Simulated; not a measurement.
# Ta3N2: the cost of one run

Computed with an electronic-structure code (DFT PBE, scalar-relativistic, plane waves, PAW, unless a step's input says otherwise).

2 further runs of the same task are left out: 2 set aside as unsound or not needed.

### Step 1. The system as given

Symmetry: P-3m1, No. 164, trigonal system. Conventional cell: a = 3.597 Å, b = 3.597 Å, c = 5.597 Å, α = 90.00°, β = 90.00°, γ = 120.00°. Around Ta (site symmetry -3m) lie 6 N at 2.49 Å. Around Ta (site symmetry 3m) lie 4 N at 2.17 to 2.24 Å. Around N (site symmetry 3m) lie 7 Ta at 2.17 to 2.49 Å.

As a file:

```
Ta N
1.0
     3.59713    0.00000    0.00000
    -1.79856    3.11520    0.00000
     0.00000    0.00000    5.59654
Ta N
3 2
Direct
  0.00000 0.00000 0.00000
  0.33333 0.66667 0.64500
  0.66667 0.33333 0.35500
  0.33333 0.66667 0.24500
  0.66667 0.33333 0.75500
```

(A quick probe on a coarse mesh, which set the mesh and smearing, is not shown.)

### Step 3. A loose first relaxation

The input, input.yaml:

```yaml
crystal:
  lattice:
    - [3.5971261021, 0.0, 0.0]
    - [-1.7985630511, 3.115202585, 0.0]
    - [0.0, 0.0, 5.5965439101]
  atoms:
    - { symbol: Ta, position: [0.0, 0.0, 0.0] }
    - { symbol: Ta, position: [0.3333333333, 0.6666666667, 0.645] }
    - { symbol: Ta, position: [0.6666666667, 0.3333333333, 0.355] }
    - { symbol: "N", position: [0.3333333333, 0.6666666667, 0.245] }
    - { symbol: "N", position: [0.6666666667, 0.3333333333, 0.755] }
basis:
  ecutwfc: 420
kpoints:
  mp_grid: { grid: [6, 6, 4] }
hamiltonian:
  xc: pbe
scf:
  occupations: { method: gaussian, width: 0.1 }
  lower_state_search: "off"
output:
  forces: true
  stress: true
  eigenvalues: true
relax:
  adjacent_minimum: "off"
  f_tol: 0.04
  max_steps: 70
  cell: { stress_tol: 0.4 }
```

Run with:

```
$ dft run input.yaml --threads 1 --pin off --max-ram 2560MiB --backend cpu --events-out ev --progress --plain --runs-dir out
```

Q: Estimate wall time and peak memory on 1 thread of Intel Xeon 6975P-C (Granite Rapids), shared host.

About 17 s, with a peak of 0.39 GiB.
